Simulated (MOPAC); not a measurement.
# MoNH2S2Cl (SMILES [NH2][Mo](=[S])(=[S])[Cl]): a chain of runs, part 2 of 4

MOPAC 23.2.5. The steps go on from the part before.

## Step 4: The charge distribution at PM6 (COSMO acetonitrile) (run 3)

File clh2mons2.mop:

```
1SCF PL EPS=35.7 BONDS VECTORS PM6 AUX(PRECISION=6) T=10M THREADS=1
PM6 properties
[NH2][Mo](=[S])(=[S])[Cl]
N      0.000000 +1     0.000000 +1     0.000000 +1
Mo     1.893407 +1     0.000000 +1     0.000000 +1
S      2.746677 +1     1.995951 +1     0.000000 +1
S      2.535829 +1    -1.147021 +1    -1.656332 +1
Cl     2.548632 +1    -1.193765 +1     1.977206 +1
H     -0.553896 +1     0.731220 +1     0.466002 +1
H     -0.667916 +1    -0.611336 +1    -0.470783 +1
```

Started as:

```console
mopac clh2mons2.mop
```

clh2mons2.out:

```text
MOPAC v23.2.5
PM6 CALCULATION RESULTS

 *  PM6        - The PM6 Hamiltonian to be used
 *  EPS=35.7   - USE COSMO IMPLICIT SOLVATION MODEL
 *  1SCF       - DO 1 SCF AND THEN STOP
 *  THREADS=1  - MULTI-THREADING NOT USED
 *  AUX        - OUTPUT AUXILIARY INFORMATION
 *  VECTORS    - FINAL EIGENVECTORS TO BE PRINTED
 *  BONDS      - FINAL BOND-ORDER MATRIX TO BE PRINTED
 *  PL         - MONITOR CONVERGENCE IN DENSITY MATRIX
1SCF PL EPS=35.7 BONDS VECTORS PM6 AUX(PRECISION=6) T=10M THREADS=1
 PM6 properties
 [NH2][Mo](=[S])(=[S])[Cl]
   ATOM   CHEMICAL          X               Y               Z
  NUMBER   SYMBOL      (ANGSTROMS)     (ANGSTROMS)     (ANGSTROMS)

     1       N          0.00000000  *   0.00000000  *   0.00000000  *
     2      Mo          1.89340700  *   0.00000000  *   0.00000000  *
     3       S          2.74667700  *   1.99595100  *   0.00000000  *
     4       S          2.53582900  *  -1.14702100  *  -1.65633200  *
     5      Cl          2.54863200  *  -1.19376500  *   1.97720600  *
     6       H         -0.55389600  *   0.73122000  *   0.46600200  *
     7       H         -0.66791600  *  -0.61133600  *  -0.47078300  *

          CARTESIAN COORDINATES

    NO.       ATOM           X           Y           Z

     1         N          0.0000      0.0000      0.0000
     2        Mo          1.8934      0.0000      0.0000
     3         S          2.7467      1.9960      0.0000
     4         S          2.5358     -1.1470     -1.6563
     5        Cl          2.5486     -1.1938      1.9772
     6         H         -0.5539      0.7312      0.4660
     7         H         -0.6679     -0.6113     -0.4708

           Empirical Formula: H2 N Mo S2 Cl  =     7 atoms

      MOLECULAR POINT GROUP   :   C1

      RHF CALCULATION, NO. OF DOUBLY OCCUPIED LEVELS = 16

 ITERATION   1 PLS= 0.100E+01 0.000E+00 ENERGY     3038.006573 DELTAE 2938.0065728
 ITERATION   2 PLS= 0.119E+01 0.000E+00 ENERGY      401.827436 DELTAE-2636.1791371
 ITERATION   3 PLS= 0.309E+00 0.000E+00 ENERGY       82.697066 DELTAE -319.1303694
 ITERATION   4 PLS= 0.132E+00 0.000E+00 ENERGY      -44.283425 DELTAE -126.9804917
 ITERATION   5 PLS= 0.220E-01 0.000E+00 ENERGY        2.010496 DELTAE   46.2939218
 ITERATION   6 PLS= 0.131E-01 0.000E+00 ENERGY       -2.014009 DELTAE   -4.0245050
 ITERATION   7 PLS= 0.282E-01 0.000E+00 ENERGY      -23.144453 DELTAE  -21.1304439
 ITERATION   8 PLS= 0.205E-01 0.000E+00 ENERGY       -8.845828 DELTAE   14.2986250
 ITERATION   9 PLS= 0.535E-02 0.000E+00 ENERGY       -9.098403 DELTAE   -0.2525751
 ITERATION  10 PLS= 0.471E-02 0.000E+00 ENERGY       -9.153425 DELTAE   -0.0550228
[... 979 lines of further cycles ...]
 ITERATION 990 PLS= 0.343E-01 0.000E+00 ENERGY       -8.655705 DELTAE    5.0512305
 ITERATION 991 PLS= 0.312E-01 0.000E+00 ENERGY       -8.550913 DELTAE    0.1047921
 ITERATION 992 PLS= 0.495E-01 0.000E+00 ENERGY       -8.306266 DELTAE    0.2446469
 ITERATION 993 PLS= 0.441E-01 0.000E+00 ENERGY       -8.470213 DELTAE   -0.1639475
 ITERATION 994 PLS= 0.392E-01 0.000E+00 ENERGY       -7.993346 DELTAE    0.4768675
 ITERATION 995 PLS= 0.641E-01 0.000E+00 ENERGY      -14.447345 DELTAE   -6.4539995
 ITERATION 996 PLS= 0.337E-01 0.000E+00 ENERGY       -8.673968 DELTAE    5.7733775
 ITERATION 997 PLS= 0.306E-01 0.000E+00 ENERGY       -8.576187 DELTAE    0.0977811
 ITERATION 998 PLS= 0.484E-01 0.000E+00 ENERGY       -8.341527 DELTAE    0.2346594
 ITERATION 999 PLS= 0.432E-01 0.000E+00 ENERGY       -8.498764 DELTAE   -0.1572369
 ITERATION1000 PLS= 0.384E-01 0.000E+00 ENERGY       -8.041964 DELTAE    0.4568001
 ITERATION1001 PLS= 0.627E-01 0.000E+00 ENERGY      -13.706935 DELTAE   -5.6649711
 ITERATION1002 PLS= 0.343E-01 0.000E+00 ENERGY       -8.655705 DELTAE    5.0512305
 ITERATION1003 PLS= 0.312E-01 0.000E+00 ENERGY       -8.550913 DELTAE    0.1047921
 ITERATION1004 PLS= 0.495E-01 0.000E+00 ENERGY       -8.306266 DELTAE    0.2446469
 ITERATION1005 PLS= 0.441E-01 0.000E+00 ENERGY       -8.470213 DELTAE   -0.1639475
 ITERATION1006 PLS= 0.392E-01 0.000E+00 ENERGY       -7.993346 DELTAE    0.4768675
 ITERATION1007 PLS= 0.641E-01 0.000E+00 ENERGY      -14.447345 DELTAE   -6.4539995
 ITERATION1008 PLS= 0.337E-01 0.000E+00 ENERGY       -8.673968 DELTAE    5.7733775
 ITERATION1009 PLS= 0.306E-01 0.000E+00 ENERGY       -8.576187 DELTAE    0.0977811
 ITERATION1010 PLS= 0.484E-01 0.000E+00 ENERGY       -8.341527 DELTAE    0.2346594
 ITERATION1011 PLS= 0.432E-01 0.000E+00 ENERGY       -8.498764 DELTAE   -0.1572369
 ITERATION1012 PLS= 0.384E-01 0.000E+00 ENERGY       -8.041964 DELTAE    0.4568001
 ITERATION1013 PLS= 0.627E-01 0.000E+00 ENERGY      -13.706935 DELTAE   -5.6649711
 ITERATION1014 PLS= 0.343E-01 0.000E+00 ENERGY       -8.655705 DELTAE    5.0512305
 ITERATION1015 PLS= 0.312E-01 0.000E+00 ENERGY       -8.550913 DELTAE    0.1047921
[... 976 lines left out ...]
 ALL CONVERGERS ARE NOW FORCED ON
[... 30 lines left out ...]
 -------------------------------------------------------------------------------
 1SCF PL EPS=35.7 BONDS VECTORS PM6 AUX(PRECISION=6) T=10M THREADS=1
 PM6 properties
 [NH2][Mo](=[S])(=[S])[Cl]

     1SCF WAS SPECIFIED, SO BFGS WAS NOT USED
     SCF FIELD WAS ACHIEVED

                              PM6 CALCULATION

          FINAL HEAT OF FORMATION =        -30.53819 KCAL/MOL =    -127.77178 KJ/MOL
          VAN DER WAALS AREA      =        155.01 SQUARE ANGSTROMS

          DIELECTRIC ENERGY       =         -1.51551 EV
          COSMO AREA              =        155.01 SQUARE ANGSTROMS
          COSMO VOLUME            =        153.66 CUBIC ANGSTROMS

          IONIZATION POTENTIAL    =          8.683821 EV
          HOMO LUMO ENERGIES (EV) =         -8.684 -0.378
          NO. OF FILLED LEVELS    =         16
          MOLECULAR WEIGHT        =        211.5355         POINT GROUP:  C1

          MOLECULAR DIMENSIONS (Angstroms)

            Atom       Atom       Distance
            H     7    S     3     4.32192
            H     6    S     4     4.05203
           Cl     5    S     3     3.16591

          SCF CALCULATIONS        =          2

          WALL-CLOCK TIME         =      1.203 SECONDS
          COMPUTATION TIME        =      1.175 SECONDS

   ATOM   CHEMICAL          X               Y               Z
  NUMBER   SYMBOL      (ANGSTROMS)     (ANGSTROMS)     (ANGSTROMS)

     1       N          0.00000000  *   0.00000000  *   0.00000000  *
     2      Mo          1.89340700  *   0.00000000  *   0.00000000  *
     3       S          2.74667700  *   1.99595100  *   0.00000000  *
     4       S          2.53582900  *  -1.14702100  *  -1.65633200  *
     5      Cl          2.54863200  *  -1.19376500  *   1.97720600  *
     6       H         -0.55389600  *   0.73122000  *   0.46600200  *
     7       H         -0.66791600  *  -0.61133600  *  -0.47078300  *

                             CARTESIAN COORDINATES

   1    N        0.000000000     0.000000000     0.000000000
   2   Mo        1.893407000     0.000000000     0.000000000
   3    S        2.746677000     1.995951000     0.000000000
   4    S        2.535829000    -1.147021000    -1.656332000
   5   Cl        2.548632000    -1.193765000     1.977206000
   6    H       -0.553896000     0.731220000     0.466002000
   7    H       -0.667916000    -0.611336000    -0.470783000

           Empirical Formula: H2 N Mo S2 Cl  =     7 atoms

      MOLECULAR POINT GROUP   :   C1

                EIGENVECTORS

   Root No.       8         9        10        11        12        13        14        15

                 8 A       9 A      10 A      11 A      12 A      13 A      14 A      15 A

               -13.592   -12.764   -11.121   -10.759   -10.351   -10.105    -9.366    -9.002

  S   N    1   -0.0377   -0.0129   -0.0531   -0.1034   -0.0396    0.0036    0.0678    0.0843
[... 40 lines of this table left out ...]
  S   H    7    0.0501   -0.0610    0.1811    0.0235    0.0037    0.0529   -0.0398   -0.0456

   Root No.      16        17        18        19        20        21        22        23

                16 A      17 A      18 A      19 A      20 A      21 A      22 A      23 A

                -8.684    -0.378    -0.005     0.246     0.445     0.998     1.063     2.133

  S   N    1    0.0052   -0.0002   -0.0649   -0.1065   -0.0658   -0.2694    0.0178    0.0543
[... 40 lines of this table left out ...]
  S   H    7    0.0166   -0.1154    0.0410    0.0010    0.1140    0.1404   -0.0488   -0.0482

              NET ATOMIC CHARGES AND DIPOLE CONTRIBUTIONS

  ATOM NO.   TYPE          CHARGE      No. of ELECS.   s-Pop       p-Pop       d-Pop
    1          N          -0.217752        5.2178     1.47380     3.74395
    2         Mo           1.366841        4.6332     0.18283     0.27090     4.17942
    3          S          -0.793104        6.7931     1.93290     4.73725     0.12295
    4          S          -0.472125        6.4721     1.92038     4.41814     0.13361
    5         Cl          -0.420505        7.4205     1.99209     5.42654     0.00187
    6          H           0.270037        0.7300     0.72996
    7          H           0.266608        0.7334     0.73339
 DIPOLE           X         Y         Z       TOTAL
 POINT-CHG.   -10.505    -2.426    -0.236    10.784
 HYBRID         2.322     1.119    -1.003     2.766
 SUM           -8.182    -1.307    -1.239     8.378

          ATOMIC ORBITAL ELECTRON POPULATIONS

     Atom    s        px        py        pz      x^2-y^2     xz        z^2       yz        xy
    1  N   1.47380   1.24998   1.22799   1.26599
    2 Mo   0.18283   0.10237   0.07376   0.09477   0.77782   0.90362   0.83763   0.80755   0.85280
    3  S   1.93290   1.60325   1.55979   1.57420   0.03698   0.00979   0.01104   0.03222   0.03292
    4  S   1.92038   1.46442   1.45974   1.49398   0.01790   0.02830   0.04107   0.02770   0.01865
    5 Cl   1.99209   1.89218   1.83548   1.69889   0.00031   0.00043   0.00059   0.00032   0.00023
    6  H   0.72996
    7  H   0.73339

          BONDING CONTRIBUTION OF EACH M.O.

  1.5295  0.3893  0.4699  0.0628  1.9726  1.7892  1.4213  1.3201  1.1226  1.2395
  0.6814  0.8972  0.6524  1.0844  0.9956  0.6831 -1.8800 -1.4270 -1.5115 -1.5051
 -1.2034 -1.2893 -0.1941 -0.2191 -0.1258 -0.1088 -0.0895 -0.3131 -0.3069 -0.0363
 -0.1402 -0.5765 -0.3952 -0.6231 -0.6935 -1.8420 -1.8237 -0.0009 -0.0027 -0.0026
 -0.0004 -0.0003

            (VALENCIES)   BOND ORDERS

     1  N     (3.560)     2 Mo 1.523     7  H 0.887     6  H 0.877     3  S 0.107     4  S 0.093     5 Cl 0.073

     2 Mo     (5.651)     4  S 1.842     1  N 1.523     3  S 1.503     5 Cl 0.746     6  H 0.022     7  H 0.016
[... 9 lines of this table left out ...]
     7  H     (0.929)     1  N 0.887     4  S 0.021     2 Mo 0.016

 *                    *
 * JOB ENDED NORMALLY *
 *                    *

 TOTAL JOB TIME:             1.21 SECONDS

 == MOPAC DONE ==
```

Run time: 1.5 s. Hardware: 1 thread of Arm Neoverse N1, shared host.

Atomic charges (e):

```
atom  program's own
  N1         -0.218
 Mo2         +1.367
  S3         -0.793
  S4         -0.472
 Cl5         -0.421
  H6         +0.270
  H7         +0.267
```

(Part 2 of 4 ends here.)
